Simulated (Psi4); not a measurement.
# CH5FOSi (SMILES CO[SiH2]F) at B3LYP/6-31G(d) (spherical functions)

What is the energy change on altering one bond length of CH5FOSi at B3LYP/6-31G* (spherical functions)? 

The results are computed with Psi4 1.11.

1 further run of the same task is left out (set aside as unsound or not needed). Runs told in other sessions of the task aren't counted.

### Step 1. The system as given

CH5FOSi: 9 atoms, total charge 0, spin state singlet. SMILES: `CO[SiH2]F`. The shape is that of a PBE0-D4/def2-TZVP optimisation. This is one conformer, not always the lowest.

Bond lengths: C1–O2 1.412 Å, O2–Si3 1.623 Å, Si3–F4 1.598 Å, C1–H5 1.094 Å, C1–H6 1.091 Å, C1–H7 1.096 Å, Si3–H8 1.474 Å, Si3–H9 1.483 Å. Some angles: C1–O2–Si3 125.2°, O2–Si3–F4 111.1°, O2–C1–H5 110.6°, O2–C1–H6 108.3°, O2–C1–H7 111.7°, O2–Si3–H8 106.8°, O2–Si3–H9 110.6°, F4–Si3–H8 108.2°, F4–Si3–H9 105.9°, H5–C1–H6 108.8°.

### Step 2. The energy at B3LYP/6-31G(d) (spherical functions)

ch5fosi.py reads:

```python
import psi4

psi4.set_memory('2200 MB')
psi4.set_num_threads(1)
psi4.core.set_output_file('run.log', False)

molecule = psi4.geometry("""
C     -0.280200     1.150700    -0.688400
O     -0.743600    -0.064200    -0.138000
Si     0.168900    -1.127700     0.679900
F      1.202000    -1.865200    -0.290100
H      0.189600     0.979000    -1.660800
H     -1.135900     1.813600    -0.823000
H      0.443400     1.643500    -0.029000
H     -0.748200    -2.141700     1.231900
H      0.992400    -0.434200     1.700300
symmetry c1
""")

psi4.set_options({
    'puream': True,
    'e_convergence': 1e-09,
    'd_convergence': 1e-08,
    'scf_type': 'pk',
    'dft_radial_points': 99,
    'dft_spherical_points': 590,
})

energy_value, wavefunction = psi4.energy("b3lyp/6-31G*", return_wfn=True)
psi4.oeprop(wavefunction, "QUADRUPOLE", "MULLIKEN_CHARGES", "WIBERG_LOWDIN_INDICES", title="B3LYP")
print(f'total energy {energy_value:.8f} hartree = {energy_value * 27.211386:.5f} eV')
for k, v in sorted(psi4.core.scalar_variables().items()):
    print(f'{k:45s} {v:18.10f}')
```

Launch:

```bash
$ python ch5fosi.py
```

run.log (excerpt; [...] marks lines left out):

```text
[...]
  Running in c1 symmetry.
[...]
  Nuclear repulsion =  182.271974550983259
[...]
  Multiplicity = 1
[...]
  Nalpha       = 21
  Nbeta        = 21
[...]
    Number of basis functions: 70
[...]
   @RKS iter   1:  -505.55257321640784   -4.10071e-01   9.93048e-03 ADIIS/DIIS
[...]
   @RKS iter  11:  -505.75295766969316   -2.50111e-12   4.23285e-09 DIIS
[...]
    Orbital Energies [Eh]
    ---------------------
    Doubly Occupied:
       1A    -66.169586     2A    -24.675610     3A    -19.151395
       4A    -10.236607     5A     -5.323190     6A     -3.683306
       7A     -3.681561     8A     -3.679808     9A     -1.174315
      10A     -1.026085    11A     -0.701574    12A     -0.556911
      13A     -0.486414    14A     -0.468741    15A     -0.467132
      16A     -0.432757    17A     -0.428795    18A     -0.398893
      19A     -0.346660    20A     -0.317586    21A     -0.303857
[...]
  @RKS Final Energy:  -505.75295766969316
   => Energetics <=
    Nuclear Repulsion Energy =            182.2719745509832592
    One-Electron Energy =               -1061.2353158645519215
    Two-Electron Energy =                 411.5003503060412982
    DFT Exchange-Correlation Energy =     -38.2899666621658170
    Empirical Dispersion Energy =           0.0000000000000000
    VV10 Nonlocal Energy =                  0.0000000000000000
    Total Energy =                       -505.7529576696931599
[...]
 Multipole Moments:
 ------------------------------------------------------------------------------------
     Multipole            Electronic (a.u.)      Nuclear  (a.u.)        Total (a.u.)
 ------------------------------------------------------------------------------------
 L = 1.  Multiply by 2.5417464519 to convert [e a0] to [Debye]
 Dipole X            :          1.9463516           -1.9439440            0.0024076
 Dipole Y            :         -5.3238285            5.9446443            0.6208158
 Dipole Z            :         -0.3944137            0.5177225            0.1233087
 Magnitude           :                                                    0.6329479
 L = 2.  Multiply by 1.3450342976 to convert [e a0^2] to [Debye ang]
 Quadrupole XX       :        -98.7292992           74.0018297          -24.7274696
 Quadrupole XY       :         77.0499142          -76.3575368            0.6923774
[...]
  Mulliken Charges: (a.u.)
   Center  Symbol    Alpha    Beta     Spin     Total
       1     C     3.09576  3.09576  0.00000 -0.19152
       2     O     4.26816  4.26816  0.00000 -0.53632
       3    SI     6.56068  6.56068  0.00000  0.87864
       4     F     4.69853  4.69853  0.00000 -0.39706
       5     H     0.41975  0.41975  0.00000  0.16051
       6     H     0.41852  0.41852  0.00000  0.16295
       7     H     0.42754  0.42754  0.00000  0.14493
       8     H     0.54976  0.54976  0.00000 -0.09953
       9     H     0.56130  0.56130  0.00000 -0.12261
   Total alpha = 21.00000, Total beta = 21.00000, Total charge = -0.00000
[...]
```

Standard output:

```text
total energy -505.75295767 hartree = -13762.23895 eV
CURRENT ENERGY                                   -505.7529576697
CURRENT REFERENCE ENERGY                         -505.7529576697
DD SOLVATION ENERGY                                 0.0000000000
DFT FUNCTIONAL TOTAL ENERGY                      -505.7529576697
DFT TOTAL ENERGY                                 -505.7529576697
DFT VV10 ENERGY                                     0.0000000000
DFT XC ENERGY                                     -38.2899666622
GRID ELECTRONS ALPHA                               21.0000004348
GRID ELECTRONS BETA                                21.0000004348
GRID ELECTRONS TOTAL                               42.0000008696
NUCLEAR REPULSION ENERGY                          182.2719745510
ONE-ELECTRON ENERGY                             -1061.2353158646
PCM POLARIZATION ENERGY                             0.0000000000
PE ENERGY                                           0.0000000000
SCF ITERATION ENERGY                             -505.7529576697
SCF ITERATIONS                                     11.0000000000
SCF TOTAL ENERGY                                 -505.7529576697
TWO-ELECTRON ENERGY                               411.5003503060
XC GRID RADIAL POINTS                              99.0000000000
XC GRID SPHERICAL POINTS                          590.0000000000
XC GRID TOTAL POINTS                           499682.0000000000
```

Wall time 10 s (1 thread of Intel Xeon 6975P-C (Granite Rapids), shared host); peak memory 1.1 GiB.

### Step 3. The distorted shape, same level

input.in reads:

```
memory 2200 MB

molecule geom {
  0 1
  C     -1.04680623     2.77741552    -1.76456200
  O     -1.92250531     0.48158725    -0.72445675
  Si     0.31917474    -2.13104415     1.28482479
  F      2.27145080    -3.52471717    -0.54820955
  H     -0.15901289     2.45294955    -3.60213169
  H     -2.66384487     4.03011497    -2.01891914
  H      0.32059960     3.70867256    -0.51847660
  H     -1.41389309    -4.04722644     2.32795361
  H      1.87536421    -0.82051908     3.21310133
  units bohr
  symmetry c1
  no_reorient
  no_com
}

set reference rks
set puream true
set e_convergence 1e-09
set d_convergence 1e-08
set scf_type pk
set dft_radial_points 99
set dft_spherical_points 590

e, wfn = energy("b3lyp/6-31G*", return_wfn=True)
oeprop(wfn, "DIPOLE", "LOWDIN_CHARGES", "QUADRUPOLE")
print_variables()
```

Launch:

```bash
$ psi4 -n 1 input.in input.out
```

input.out (excerpt; [...] marks lines left out):

```text
[...]
  Running in c1 symmetry.
[...]
  Nuclear repulsion =  166.625857227868323
[...]
  Multiplicity = 1
[...]
  Nalpha       = 21
  Nbeta        = 21
[...]
    Number of basis functions: 70
[...]
   @RKS iter   1:  -505.45438938693911   -6.42473e-01   1.03826e-02 DIIS/ADIIS
[...]
   @RKS iter  12:  -505.69033247962852   -6.25278e-13   3.76880e-09 DIIS
[...]
    Orbital Energies [Eh]
    ---------------------
    Doubly Occupied:
       1A    -66.213680     2A    -24.701668     3A    -19.126561
       4A    -10.208180     5A     -5.361971     6A     -3.722235
       7A     -3.720790     8A     -3.718383     9A     -1.197825
      10A     -0.951027    11A     -0.651463    12A     -0.569065
      13A     -0.467696    14A     -0.460335    15A     -0.455460
      16A     -0.425306    17A     -0.424993    18A     -0.399059
      19A     -0.365497    20A     -0.271716    21A     -0.247037
[...]
  @RKS Final Energy:  -505.69033247962852
   => Energetics <=
    Nuclear Repulsion Energy =            166.6258572278683232
    One-Electron Energy =               -1029.9948594107286226
    Two-Electron Energy =                 395.8570563730309004
    DFT Exchange-Correlation Energy =     -38.1783866697991314
    Empirical Dispersion Energy =           0.0000000000000000
    VV10 Nonlocal Energy =                  0.0000000000000000
    Total Energy =                       -505.6903324796285233
[...]
 Multipole Moments:
 ------------------------------------------------------------------------------------
     Multipole            Electronic (a.u.)      Nuclear  (a.u.)        Total (a.u.)
 ------------------------------------------------------------------------------------
 L = 1.  Multiply by 2.5417464519 to convert [e a0] to [Debye]
 Dipole X            :         -0.8838853            1.2098367            0.3259513
 Dipole Y            :         35.7555341          -35.7158899            0.0396441
 Dipole Z            :          4.4978654           -3.9278374            0.5700280
 Magnitude           :                                                    0.6578358
 L = 2.  Multiply by 1.3450342976 to convert [e a0^2] to [Debye ang]
 Quadrupole XX       :       -122.0646983           96.7448702          -25.3198281
 Quadrupole XY       :        113.1058765         -112.1828581            0.9230183
[...]
```

Run time: 10 s. Hardware: 1 thread of Intel Xeon 6975P-C (Granite Rapids), shared host; peak memory 1.1 GiB.

### Step 4. Summary of results

Level: B3LYP/6-31G* (spherical functions).

```
                                                          quantity          value
                                         first shape: total energy  -505.75296 Eh
                                        first shape: dipole moment         1.61 D
                                          first shape: HOMO energy       -8.27 eV
                                          first shape: LUMO energy        1.15 eV
                                        first shape: HOMO–LUMO gap        9.41 eV
                                     distorted shape: total energy  -505.69033 Eh
                                    distorted shape: dipole moment         1.67 D
                                      distorted shape: HOMO energy       -6.72 eV
                                      distorted shape: LUMO energy       -0.68 eV
                                    distorted shape: HOMO–LUMO gap        6.04 eV
energy change with the O2–Si3 bond stretched from 1.623 to 2.109 Å       1.704 eV
```

With the O2–Si3 bond stretched from 1.623 to 2.109 Å the energy rises by 1.70 eV (164 kJ/mol). The first shape isn't relaxed at this level, so the change isn't measured from a minimum. With no_com the log's rotational constants are taken about the origin, not the centre of mass, so they aren't the molecule's.
